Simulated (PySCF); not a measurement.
# NaHg at other levels of theory, part 2 of 3

PySCF 2.14.0; each run moves one setting of the base script, with the edits that it forces. Earlier steps stand in the parts before.

### 4 Stability test (UHF)

Run 2 changes step after the SCF: casscf → stability; SCF type: ROHF → UHF.

File input.py:

```python
from pyscf import gto, scf

mol = gto.M(
    atom='Na 0 0 0; Hg 0 0 2.803',
    basis='def2-svp',
    ecp={'Hg': 'def2-svp'},
    charge=0,
    spin=1,
    verbose=4,
)
mf = scf.UHF(mol)
mf.kernel()
mf.stability(internal=True, external=True)
mf.dip_moment()
print('orbital energies (hartree):', [e[max(0, n-3):n+3].round(4) for e, n in zip(mf.mo_energy, mol.nelec)])
```

Run with:

```
$ OMP_NUM_THREADS=1 python input.py
```

The program printed:

```text
[... 36 set-up lines left out, the same as in an earlier log ...]
init E= -302.160308556506
[... the frontier-level lines of each cycle are left out ...]

cycle= 1 E= -313.846554081748  delta_E= -11.7  |g|= 0.995  |ddm|= 11.3
cycle= 2 E= -314.151844027687  delta_E= -0.305  |g|= 0.665  |ddm|= 2.98
cycle= 3 E= -314.32030933676  delta_E= -0.168  |g|= 0.0393  |ddm|= 0.79
cycle= 4 E= -314.325230788246  delta_E= -0.00492  |g|= 0.0213  |ddm|= 0.212
cycle= 5 E= -314.327029739105  delta_E= -0.0018  |g|= 0.013  |ddm|= 0.101
cycle= 6 E= -314.32814054377  delta_E= -0.00111  |g|= 0.00562  |ddm|= 0.113
cycle= 7 E= -314.328418254492  delta_E= -0.000278  |g|= 0.0026  |ddm|= 0.0675
cycle= 8 E= -314.328476288849  delta_E= -5.8e-05  |g|= 0.00138  |ddm|= 0.0345
cycle= 9 E= -314.328491631988  delta_E= -1.53e-05  |g|= 0.000499  |ddm|= 0.0222
cycle= 10 E= -314.328493169269  delta_E= -1.54e-06  |g|= 0.000218  |ddm|= 0.00686
cycle= 11 E= -314.328493401308  delta_E= -2.32e-07  |g|= 4.05e-05  |ddm|= 0.00294
cycle= 12 E= -314.328493409069  delta_E= -7.76e-09  |g|= 1.42e-05  |ddm|= 0.000603
cycle= 13 E= -314.328493409589  delta_E= -5.2e-10  |g|= 2e-06  |ddm|= 0.000115
Extra cycle  E= -314.328493409599  delta_E= -9.66e-12  |g|= 9.98e-07  |ddm|= 9.43e-06
converged SCF energy = -314.328493409599  <S^2> = 0.75826709  2S+1 = 2.0082501
uhf_internal: lowest eigs of H = [0.08819834 0.08821845 0.12503375]
<class 'pyscf.scf.uhf.UHF'> wavefunction is stable in the internal stability analysis
uhf_real2complex: lowest eigs of H = [0.0500665  0.05006731 0.0752314 ]
<class 'pyscf.scf.uhf.UHF'> wavefunction is stable in the real -> complex stability analysis
uhf_external: lowest eigs of H = [5.21424260e-06 4.68276032e-02 4.68396703e-02]
<class 'pyscf.scf.uhf.UHF'> wavefunction is stable in the UHF/UKS -> GHF/GKS stability analysis
Dipole moment(X, Y, Z, Debye):  0.00000,  0.00000,  1.69550
orbital energies (hartree): [array([-0.627 , -0.3655, -0.1622,  0.0389,  0.0389,  0.0497]), array([-0.6268, -0.6268, -0.3535,  0.0281,  0.0562,  0.0562])]
```

Wall time 2.8 s (1 thread of Arm Neoverse N1, shared host).

Result: E(SCF) = -314.328493 Eh (-0.0179 eV from the base), 13 cycles, ⟨S²⟩ = 0.758, μ = 1.70 D, internal stable; real -> complex stable; UHF/UKS -> GHF/GKS stable.

### 5 RHF

Run 3 changes SCF type: ROHF → RHF.

File input.py:

```python
from pyscf import gto, scf, mcscf

mol = gto.M(
    atom='Na 0 0 0; Hg 0 0 2.803',
    basis='def2-svp',
    ecp={'Hg': 'def2-svp'},
    charge=0,
    spin=1,
    verbose=4,
)
mf = scf.RHF(mol)
mf.kernel()
mc = mcscf.CASSCF(mf, 5, 5)
mc.kernel()
mc.analyze()
mf.dip_moment()
print('orbital energies (hartree):', mf.mo_energy[..., max(0, mol.nelec[1]-3):mol.nelec[0]+3].round(4))
```

Run with:

```
$ OMP_NUM_THREADS=1 python input.py
```

The program printed:

```text
[... 36 set-up lines left out, the same as in an earlier log ...]
init E= -302.160308556506
  HOMO = -0.408402452646658  LUMO = -0.370106382279434  gap/eV = 1.04209
cycle= 1 E= -313.846554081748  delta_E= -11.7  |g|= 1.38  |ddm|= 11.3
  HOMO = -0.0139652755392703  LUMO = 0.0631261838395567  gap/eV = 2.09777
cycle= 2 E= -314.11544295803  delta_E= -0.269  |g|= 0.995  |ddm|= 3.28
  HOMO = -0.0354846936302096  LUMO = 0.04377410082835  gap/eV = 2.15674
cycle= 3 E= -314.324670165849  delta_E= -0.209  |g|= 0.0579  |ddm|=  1.1
  HOMO = -0.0626851281915037  LUMO = 0.0430464651684455  gap/eV = 2.87710
cycle= 4 E= -314.327260947368  delta_E= -0.00259  |g|= 0.0243  |ddm|= 0.402
  HOMO = -0.0613259455615065  LUMO = 0.0460106952585574  gap/eV = 2.92078
cycle= 5 E= -314.32769204219  delta_E= -0.000431  |g|= 0.0112  |ddm|= 0.106
  HOMO = -0.0602266805846767  LUMO = 0.0481385031057364  gap/eV = 2.94877
cycle= 6 E= -314.327828453805  delta_E= -0.000136  |g|= 0.00265  |ddm|= 0.0999
  HOMO = -0.060313542447588  LUMO = 0.0479306900952802  gap/eV = 2.94548
cycle= 7 E= -314.327835046848  delta_E= -6.59e-06  |g|= 0.000612  |ddm|= 0.0162
  HOMO = -0.0604704610092242  LUMO = 0.0479556723108937  gap/eV = 2.95043
cycle= 8 E= -314.327835294005  delta_E= -2.47e-07  |g|= 7.65e-05  |ddm|= 0.00192
  HOMO = -0.0604709905246921  LUMO = 0.0479729194660978  gap/eV = 2.95091
cycle= 9 E= -314.327835304991  delta_E= -1.1e-08  |g|= 1.8e-05  |ddm|= 0.000438
  HOMO = -0.0604757281918324  LUMO = 0.0479765422936619  gap/eV = 2.95114
cycle= 10 E= -314.327835305726  delta_E= -7.35e-10  |g|= 3.68e-06  |ddm|= 0.000144
  HOMO = -0.0604766602818501  LUMO = 0.0479773815915379  gap/eV = 2.95118
Extra cycle  E= -314.327835305768  delta_E= -4.18e-11  |g|= 1.83e-06  |ddm|= 2.16e-05
converged SCF energy = -314.327835305768

******** <class 'pyscf.mcscf.mc1step.CASSCF'> ********
CAS (3e+2e, 5o), ncore = 13, nvir = 29
max_cycle_macro = 50
max_cycle_micro = 4
conv_tol = 1e-07
conv_tol_grad = None
orbital rotation max_stepsize = 0.02
orbital rotation threshold for CI restart = 0.01
augmented hessian ah_max_cycle = 30
augmented hessian ah_conv_tol = 1e-12
augmented hessian ah_linear dependence = 1e-14
augmented hessian ah_level shift = 1e-08
augmented hessian ah_start_tol = 2.5
augmented hessian ah_start_cycle = 3
augmented hessian ah_grad_trust_region = 3
kf_trust_region = 3
kf_interval = 4
ci_response_space = 4
ci_grad_trust_region = 3
with_dep4 0
natorb = False
canonicalization = True
sorting_mo_energy = False
ao2mo_level = 2
internal_rotation = False
******** <class 'pyscf.fci.direct_spin1.FCISolver'> ********
max. cycles = 50
conv_tol = 1e-08
davidson only = False
linear dependence = 1e-12
level shift = 0.001
max iter space = 12
nroots = 1
pspace_size = 400
spin = None
CASCI E = -314.332667433173  S^2 = 0.7500000
Set conv_tol_grad to 0.000316228
macro iter   1 ( 21 JK    4 micro), CASSCF E = -314.344278677162  dE = -1.16112440e-02  S^2 = 0.7500000
               |grad[o]|=0.00977  |grad[c]|=0.0195  |ddm|=0.0281  |maxRot[o]|=0.308
macro iter   2 ( 17 JK    4 micro), CASSCF E = -314.347064114713  dE = -2.78543755e-03  S^2 = 0.7500000
               |grad[o]|=0.0111  |grad[c]|=0.0215  |ddm|=0.0166  |maxRot[o]|=0.218
macro iter   3 ( 17 JK    4 micro), CASSCF E = -314.347396029636  dE = -3.31914923e-04  S^2 = 0.7500000
               |grad[o]|=0.011  |grad[c]|=0.0031  |ddm|=0.005  |maxRot[o]|= 0.05
macro iter   4 (  7 JK    2 micro), CASSCF E = -314.347404146211  dE = -8.11657452e-06  S^2 = 0.7500000
               |grad[o]|=0.000836  |grad[c]|=0.00159  |ddm|=0.000517  |maxRot[o]|=0.00992
macro iter   5 (  7 JK    2 micro), CASSCF E = -314.347405262375  dE = -1.11616407e-06  S^2 = 0.7500000
               |grad[o]|=0.000305  |grad[c]|=0.00021  |ddm|=0.000174  |maxRot[o]|=0.0029
macro iter   6 (  3 JK    1 micro), CASSCF E = -314.347405283218  dE = -2.08428901e-08  S^2 = 0.7500000
               |grad[o]|=3.34e-05  |grad[c]|=8.83e-05  |ddm|=3.5e-05  |maxRot[o]|=0.000284
1-step CASSCF converged in   6 macro ( 72 JK  17 micro) steps
CASSCF canonicalization
Density matrix diagonal elements [1.99173342 1.9762888  0.99976558 0.0161061  0.0161061 ]
CASSCF energy = -314.347405283218
CASCI E = -314.347405283218  E(CI) = -5.48530685757083  S^2 = 0.7500000
Natural occ [1.99173342 1.97632159 0.99973279 0.0161061  0.0161061 ]
Natural orbital (expansion on meta-Lowdin AOs) in CAS space
               #1        #2        #3        #4        #5
0 Na 1s          0.00000   0.00058   0.00105   0.00000  -0.00000
0 Na 2s          0.00000   0.00340   0.00985  -0.00000   0.00000
0 Na 3s          0.00000   0.21316   0.94762  -0.00000   0.00000
0 Na 4s          0.00000   0.01637   0.01205  -0.00000   0.00000
0 Na 2px         0.00000  -0.00000   0.00000   0.00013   0.00074
0 Na 2py        -0.00000   0.00000  -0.00000   0.00074  -0.00013
0 Na 2pz         0.00000   0.00185  -0.00229  -0.00000   0.00000
0 Na 3px         0.00000  -0.00000   0.00000   0.04008   0.22936
0 Na 3py        -0.00000   0.00000  -0.00000   0.23675  -0.04137
0 Na 3pz        -0.00000   0.00215  -0.01048   0.00000  -0.00000
0 Na 3dxy        0.03365   0.00000  -0.00000  -0.00000   0.00000
0 Na 3dyz       -0.00000   0.00000  -0.00000   0.23947  -0.04184
0 Na 3dz^2      -0.00000  -0.02331   0.05521   0.00000  -0.00000
0 Na 3dxz        0.00000  -0.00000   0.00000   0.03958   0.22653
0 Na 3dx2-y2     0.03272  -0.00000   0.00000  -0.00000   0.00000
1 Hg 5s          0.00000   0.02814  -0.00692   0.00000  -0.00000
1 Hg 6s          0.00000   0.90991  -0.24600  -0.00000   0.00000
1 Hg 7s          0.00000   0.00304  -0.13567  -0.00000   0.00000
1 Hg 8s         -0.00000   0.03265  -0.04504  -0.00000   0.00000
1 Hg 9s         -0.00000  -0.00047   0.01459   0.00000  -0.00000
1 Hg 10s         0.00000  -0.07249  -0.01294  -0.00000   0.00000
1 Hg 5px        -0.00000   0.00000  -0.00000   0.02971   0.17000
1 Hg 5py         0.00000  -0.00000   0.00000   0.17000  -0.02971
1 Hg 5pz         0.00000   0.00116   0.07436  -0.00000   0.00000
1 Hg 6px        -0.00000   0.00000   0.00000   0.13947   0.79819
1 Hg 6py        -0.00000   0.00000  -0.00000   0.79341  -0.13864
1 Hg 6pz        -0.00000  -0.06460  -0.08482  -0.00000   0.00000
1 Hg 7px        -0.00000   0.00000   0.00000   0.06437   0.36847
1 Hg 7py         0.00000  -0.00000  -0.00000   0.35752  -0.06246
1 Hg 7pz        -0.00000  -0.09840  -0.05249  -0.00000   0.00000
1 Hg 5dxy       -0.00000  -0.29608  -0.04063   0.00000  -0.00000
1 Hg 5dyz       -0.00000   0.00000   0.00000   0.00203   0.01160
1 Hg 5dz^2       0.46679  -0.00000  -0.00000   0.00000  -0.00000
1 Hg 5dxz        0.72088   0.00000   0.00000   0.00000  -0.00000
1 Hg 5dx2-y2     0.00000  -0.00000  -0.00000   0.01157  -0.00202
1 Hg 6dxy       -0.00000  -0.13094  -0.01005   0.00000  -0.00000
1 Hg 6dyz        0.00000  -0.00000   0.00000   0.00313   0.01791
1 Hg 6dz^2      -0.27893   0.00000  -0.00000   0.00000  -0.00000
1 Hg 6dxz        0.42713   0.00000  -0.00000  -0.00000   0.00000
1 Hg 6dx2-y2    -0.00000   0.00000  -0.00000  -0.07897   0.01380
1 Hg 5f-3        0.00040   0.00000  -0.00000  -0.00000   0.00000
1 Hg 5f-2       -0.00000   0.00000   0.00000   0.15908  -0.02780
1 Hg 5f-1        0.00000   0.00097  -0.00048  -0.00000   0.00000
1 Hg 5f+0       -0.00000   0.00000   0.00000  -0.02771  -0.15853
1 Hg 5f+1        0.00012  -0.00000   0.00000  -0.00000   0.00000
1 Hg 5f+2       -0.00000  -0.00000   0.00000   0.16659  -0.11194
1 Hg 5f+3        0.00000  -0.00000   0.00000  -0.11194  -0.16659
<mo_coeff-mcscf|mo_coeff-hf>  1      1        1.00000000
<mo_coeff-mcscf|mo_coeff-hf>  2      2        0.99999512
<mo_coeff-mcscf|mo_coeff-hf>  3      3        0.99999778
<mo_coeff-mcscf|mo_coeff-hf>  4      4       -0.46604102
<mo_coeff-mcscf|mo_coeff-hf>  4      5        0.88476136
<mo_coeff-mcscf|mo_coeff-hf>  5      4        0.88476136
<mo_coeff-mcscf|mo_coeff-hf>  5      5        0.46604102
<mo_coeff-mcscf|mo_coeff-hf>  6      6        0.99999994
<mo_coeff-mcscf|mo_coeff-hf>  7      7        0.99999519
<mo_coeff-mcscf|mo_coeff-hf>  8      9        0.95883511
<mo_coeff-mcscf|mo_coeff-hf>  9      8        0.95883511
<mo_coeff-mcscf|mo_coeff-hf>  10     11       0.98061779
<mo_coeff-mcscf|mo_coeff-hf>  11     12       0.98061779
<mo_coeff-mcscf|mo_coeff-hf>  12     13       0.99784101
<mo_coeff-mcscf|mo_coeff-hf>  13     10       0.94676280
<mo_coeff-mcscf|mo_coeff-hf>  14     14       0.99782600
<mo_coeff-mcscf|mo_coeff-hf>  15     15       0.94669215
<mo_coeff-mcscf|mo_coeff-hf>  16     16       0.99997544
<mo_coeff-mcscf|mo_coeff-hf>  17     17       0.67610620
<mo_coeff-mcscf|mo_coeff-hf>  17     35       0.49102184
<mo_coeff-mcscf|mo_coeff-hf>  18     18       0.67610620
<mo_coeff-mcscf|mo_coeff-hf>  18     36       0.49102184
<mo_coeff-mcscf|mo_coeff-hf>  19     19       0.99998774
<mo_coeff-mcscf|mo_coeff-hf>  20     18       0.53958064
<mo_coeff-mcscf|mo_coeff-hf>  20     21       0.73048829
<mo_coeff-mcscf|mo_coeff-hf>  21     17       0.53958064
<mo_coeff-mcscf|mo_coeff-hf>  21     20       0.73048829
<mo_coeff-mcscf|mo_coeff-hf>  22     22       0.99999571
<mo_coeff-mcscf|mo_coeff-hf>  23     23       0.99996325
<mo_coeff-mcscf|mo_coeff-hf>  24     24       0.99998168
<mo_coeff-mcscf|mo_coeff-hf>  25     26       0.98977001
<mo_coeff-mcscf|mo_coeff-hf>  26     25       0.98976925
<mo_coeff-mcscf|mo_coeff-hf>  27     28       0.99152270
<mo_coeff-mcscf|mo_coeff-hf>  28     27       0.99152270
<mo_coeff-mcscf|mo_coeff-hf>  29     29       0.99999436
<mo_coeff-mcscf|mo_coeff-hf>  30     30       0.90582259
<mo_coeff-mcscf|mo_coeff-hf>  30     31      -0.42365681
<mo_coeff-mcscf|mo_coeff-hf>  31     30       0.42365061
<mo_coeff-mcscf|mo_coeff-hf>  31     31       0.90580934
<mo_coeff-mcscf|mo_coeff-hf>  32     34       0.81583462
<mo_coeff-mcscf|mo_coeff-hf>  33     33       0.81583462
<mo_coeff-mcscf|mo_coeff-hf>  34     32       0.99998372
<mo_coeff-mcscf|mo_coeff-hf>  35     34       0.52316996
<mo_coeff-mcscf|mo_coeff-hf>  35     35       0.67257430
<mo_coeff-mcscf|mo_coeff-hf>  36     33       0.52316996
<mo_coeff-mcscf|mo_coeff-hf>  36     36       0.67257430
<mo_coeff-mcscf|mo_coeff-hf>  37     37       0.99999949
<mo_coeff-mcscf|mo_coeff-hf>  38     40       0.67177671
<mo_coeff-mcscf|mo_coeff-hf>  38     43      -0.46613311
<mo_coeff-mcscf|mo_coeff-hf>  39     41       0.67177671
<mo_coeff-mcscf|mo_coeff-hf>  39     44      -0.46613311
<mo_coeff-mcscf|mo_coeff-hf>  40     38      -0.49907100
<mo_coeff-mcscf|mo_coeff-hf>  40     39       0.86656110
<mo_coeff-mcscf|mo_coeff-hf>  41     38       0.86656110
<mo_coeff-mcscf|mo_coeff-hf>  41     39       0.49907100
<mo_coeff-mcscf|mo_coeff-hf>  42     42       0.99999972
<mo_coeff-mcscf|mo_coeff-hf>  43     41       0.51887445
<mo_coeff-mcscf|mo_coeff-hf>  43     43       0.42925601
<mo_coeff-mcscf|mo_coeff-hf>  43     44       0.68509267
<mo_coeff-mcscf|mo_coeff-hf>  44     40       0.51887445
<mo_coeff-mcscf|mo_coeff-hf>  44     43       0.68509267
<mo_coeff-mcscf|mo_coeff-hf>  44     44      -0.42925601
<mo_coeff-mcscf|mo_coeff-hf>  45     45       0.99999990
<mo_coeff-mcscf|mo_coeff-hf>  46     46       1.00000000
<mo_coeff-mcscf|mo_coeff-hf>  47     47       1.00000000
** Largest CI components **
  [alpha occ-orbitals] [beta occ-orbitals]            CI coefficient
  [0 1 2]              [0 1]                          -0.991904831242
 ** Mulliken pop on meta-lowdin orthogonal AOs  **
 ** Mulliken pop  **
pop of  0 Na 1s           2.00000
pop of  0 Na 2s           1.99973
pop of  0 Na 3s           1.03568
pop of  0 Na 4s           0.02688
pop of  0 Na 2px          1.99998
pop of  0 Na 2py          1.99998
pop of  0 Na 2pz          1.99991
pop of  0 Na 3px          0.03389
pop of  0 Na 3py          0.01898
pop of  0 Na 3pz          0.01908
pop of  0 Na 3dxy         0.00319
pop of  0 Na 3dyz         0.03844
pop of  0 Na 3dz^2        0.03133
pop of  0 Na 3dxz         0.08228
pop of  0 Na 3dx2-y2      0.00712
pop of  1 Hg 5s           1.78113
pop of  1 Hg 6s           1.89606
pop of  1 Hg 7s           0.02340
pop of  1 Hg 8s           0.04527
pop of  1 Hg 9s           0.00113
pop of  1 Hg 10s          0.18795
pop of  1 Hg 5px          1.65564
pop of  1 Hg 5py          1.65564
pop of  1 Hg 5pz          1.66584
pop of  1 Hg 6px          0.23120
pop of  1 Hg 6py          0.22846
pop of  1 Hg 6pz          0.25893
pop of  1 Hg 7px          0.14376
pop of  1 Hg 7py          0.12182
pop of  1 Hg 7pz          0.19822
pop of  1 Hg 5dxy         1.46988
pop of  1 Hg 5dyz         1.46952
pop of  1 Hg 5dz^2        1.47404
pop of  1 Hg 5dxz         1.47673
pop of  1 Hg 5dx2-y2      1.47898
pop of  1 Hg 6dxy         0.33563
pop of  1 Hg 6dyz         0.39875
pop of  1 Hg 6dz^2        0.51639
pop of  1 Hg 6dxz         0.51426
pop of  1 Hg 6dx2-y2      0.47273
pop of  1 Hg 5f-3         0.00000
pop of  1 Hg 5f-2         0.00042
pop of  1 Hg 5f-1         0.00000
pop of  1 Hg 5f+0         0.00044
pop of  1 Hg 5f+1         0.00000
pop of  1 Hg 5f+2         0.00065
pop of  1 Hg 5f+3         0.00065
 ** Mulliken atomic charges  **
charge of    0Na =     -0.29647
charge of    1Hg =      0.29647
Mulliken spin population analysis on meta-Lowdin AOs:
 ** Mulliken pop on meta-lowdin orthogonal AOs  **
 ** Mulliken pop  **
pop of  0 Na 1s           0.00000
pop of  0 Na 2s           0.00010
pop of  0 Na 3s           0.89918
pop of  0 Na 4s           0.00015
pop of  0 Na 2px          0.00000
pop of  0 Na 2py         -0.00000
pop of  0 Na 2pz          0.00001
pop of  0 Na 3px          0.00000
pop of  0 Na 3py          0.00000
pop of  0 Na 3pz          0.00011
pop of  0 Na 3dxy         0.00000
pop of  0 Na 3dyz         0.00000
pop of  0 Na 3dz^2        0.00304
pop of  0 Na 3dxz         0.00000
pop of  0 Na 3dx2-y2      0.00000
pop of  1 Hg 5s           0.00005
pop of  1 Hg 6s           0.05910
pop of  1 Hg 7s           0.01840
pop of  1 Hg 8s           0.00202
pop of  1 Hg 9s           0.00021
pop of  1 Hg 10s          0.00018
pop of  1 Hg 5px          0.00000
pop of  1 Hg 5py          0.00000
pop of  1 Hg 5pz          0.00553
pop of  1 Hg 6px          0.00000
pop of  1 Hg 6py          0.00000
pop of  1 Hg 6pz          0.00723
pop of  1 Hg 7px          0.00000
pop of  1 Hg 7py          0.00000
pop of  1 Hg 7pz          0.00279
pop of  1 Hg 5dxy         0.00176
pop of  1 Hg 5dyz        -0.00000
pop of  1 Hg 5dz^2        0.00001
pop of  1 Hg 5dxz         0.00002
pop of  1 Hg 5dx2-y2     -0.00000
pop of  1 Hg 6dxy         0.00011
pop of  1 Hg 6dyz         0.00000
pop of  1 Hg 6dz^2        0.00000
pop of  1 Hg 6dxz         0.00001
pop of  1 Hg 6dx2-y2      0.00000
pop of  1 Hg 5f-3         0.00000
pop of  1 Hg 5f-2         0.00000
pop of  1 Hg 5f-1         0.00000
pop of  1 Hg 5f+0         0.00000
pop of  1 Hg 5f+1         0.00000
pop of  1 Hg 5f+2         0.00000
pop of  1 Hg 5f+3         0.00000
 ** Mulliken atomic charges  **
charge of    0Na =     10.09742
charge of    1Hg =     19.90258
spop of 0 Na 1s         0.00000
spop of 0 Na 2s         0.00010
spop of 0 Na 3s         0.89918
spop of 0 Na 4s         0.00015
spop of 0 Na 2px        0.00000
spop of 0 Na 2py       -0.00000
spop of 0 Na 2pz        0.00001
spop of 0 Na 3px        0.00000
spop of 0 Na 3py        0.00000
spop of 0 Na 3pz        0.00011
spop of 0 Na 3dxy       0.00000
spop of 0 Na 3dyz       0.00000
spop of 0 Na 3dz^2      0.00304
spop of 0 Na 3dxz       0.00000
spop of 0 Na 3dx2-y2    0.00000
spop of 1 Hg 5s         0.00005
spop of 1 Hg 6s         0.05910
spop of 1 Hg 7s         0.01840
spop of 1 Hg 8s         0.00202
spop of 1 Hg 9s         0.00021
spop of 1 Hg 10s        0.00018
spop of 1 Hg 5px        0.00000
spop of 1 Hg 5py        0.00000
spop of 1 Hg 5pz        0.00553
spop of 1 Hg 6px        0.00000
spop of 1 Hg 6py        0.00000
spop of 1 Hg 6pz        0.00723
spop of 1 Hg 7px        0.00000
spop of 1 Hg 7py        0.00000
spop of 1 Hg 7pz        0.00279
spop of 1 Hg 5dxy       0.00176
spop of 1 Hg 5dyz      -0.00000
spop of 1 Hg 5dz^2      0.00001
spop of 1 Hg 5dxz       0.00002
spop of 1 Hg 5dx2-y2   -0.00000
spop of 1 Hg 6dxy       0.00011
spop of 1 Hg 6dyz       0.00000
spop of 1 Hg 6dz^2      0.00000
spop of 1 Hg 6dxz       0.00001
spop of 1 Hg 6dx2-y2    0.00000
spop of 1 Hg 5f-3       0.00000
spop of 1 Hg 5f-2       0.00000
spop of 1 Hg 5f-1       0.00000
spop of 1 Hg 5f+0       0.00000
spop of 1 Hg 5f+1       0.00000
spop of 1 Hg 5f+2       0.00000
spop of 1 Hg 5f+3       0.00000
Mulliken atomic spins:
spin of  0Na =      0.90258
spin of  1Hg =      0.09742
Dipole moment(X, Y, Z, Debye):  0.00000,  0.00000,  1.99885
orbital energies (hartree): [-0.6281 -0.6281 -0.3603 -0.0605  0.048   0.048   0.0659]
```

Run time: 4.3 s. Hardware: 1 thread of Arm Neoverse N1, shared host.

Outcome: E(SCF) = -314.327835 Eh (no change), 10 cycles, E(CAS) − E(SCF) = -0.01957 Eh, μ = 2.00 D (of the SCF density).

For an open shell PySCF turns the restricted class into the restricted open-shell one, so both scripts run the same method.

Natural occupations of the active orbitals: 1.99, 1.98, 1.00, 0.02, 0.02. All lie within 0.1 of a whole number.

(Continued in part 3 of 3.)
